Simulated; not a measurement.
Task: vertical energies of changing the electron count of CH5B2N, SMILES BC=NB, with the program's Python interface. Give the script and its output. Settings (for the species named): Hartree-Fock, def2-SVPD basis, multiplicity 1.

Contents of `ch5b2n.xyz`:
```text
9

B     0.76920    1.41440   -1.01870
C     0.15190    0.10310   -0.49530
N    -0.23000    0.00660    0.72350
B    -0.67670   -1.26620    1.31150
H     1.04780    1.54800   -2.17970
H     0.82550    2.40620   -0.31160
H     0.09710   -0.73190   -1.17640
H    -0.83900   -2.22280    0.63380
H    -1.05730   -1.30350    2.49590
```

The script, `ch5b2n_ip.py`:
```python
"""Removing and adding an electron on CH5B2N at fixed geometry."""

import dft as az


def total_energy(molecule, charge=0, unpaired=0):
    calc = (
        molecule.calculation()
        .basis(gaussian="def2-SVPD")
        .functional("hf")
    )
    if charge:
        calc = calc.charge(charge)
    if unpaired:
        calc = calc.spin("collinear", total=unpaired)
    return calc.run().report["free_energy_ev"]

molecule = az.Crystal.molecule_from_extxyz("ch5b2n.xyz")

# delta-SCF style differences, no relaxation
parent = total_energy(molecule, 0, 0)
cation = total_energy(molecule, 1, 1)
print(f"E(N)   = {parent:.5f} eV")
print(f"E(N-1) = {cation:.5f} eV  (1 unpaired)")
print(f"vertical ionisation energy {cation - parent:.3f} eV")
anion = total_energy(molecule, -1, 1)
print(f"E(N+1) = {anion:.5f} eV  (1 unpaired)")
print(f"vertical electron affinity {parent - anion:.3f} eV" + ("" if anion < parent else " (unbound in this basis)"))
print(f"fundamental gap IP - EA = {cation + anion - 2 * parent:.3f} eV")
```

Output of `python ch5b2n_ip.py`:
```text
E(N)   = -3930.19707 eV
E(N-1) = -3922.10650 eV  (1 unpaired)
vertical ionisation energy 8.091 eV
E(N+1) = -3930.84537 eV  (1 unpaired)
vertical electron affinity 0.648 eV
fundamental gap IP - EA = 7.442 eV
```

At this unrelaxed geometry removing an electron costs 8.09 eV and adding one releases 0.65 eV.

Notes:
- Total energies depend on the basis set; only differences at equal settings carry meaning.
- The geometry is a force-field or estimated start, not a minimum of this method, and the basis set is short of its limit. All parts are taken at fixed geometry, without zero-point energy. At an unrelaxed start these energies can be a whole eV from those at the minimum, and a small affinity can change sign.
- The expectation value of S² is noticeably off S(S+1) in at least one run, so that state is spin-contaminated.
- Hartree-Fock leaves correlation out, so bond, atomisation and ionisation energies come out well too low.
- Timing: 8.2 s on 1 thread of Arm Neoverse V1, with other jobs on the host, peak memory 0.29 GiB.
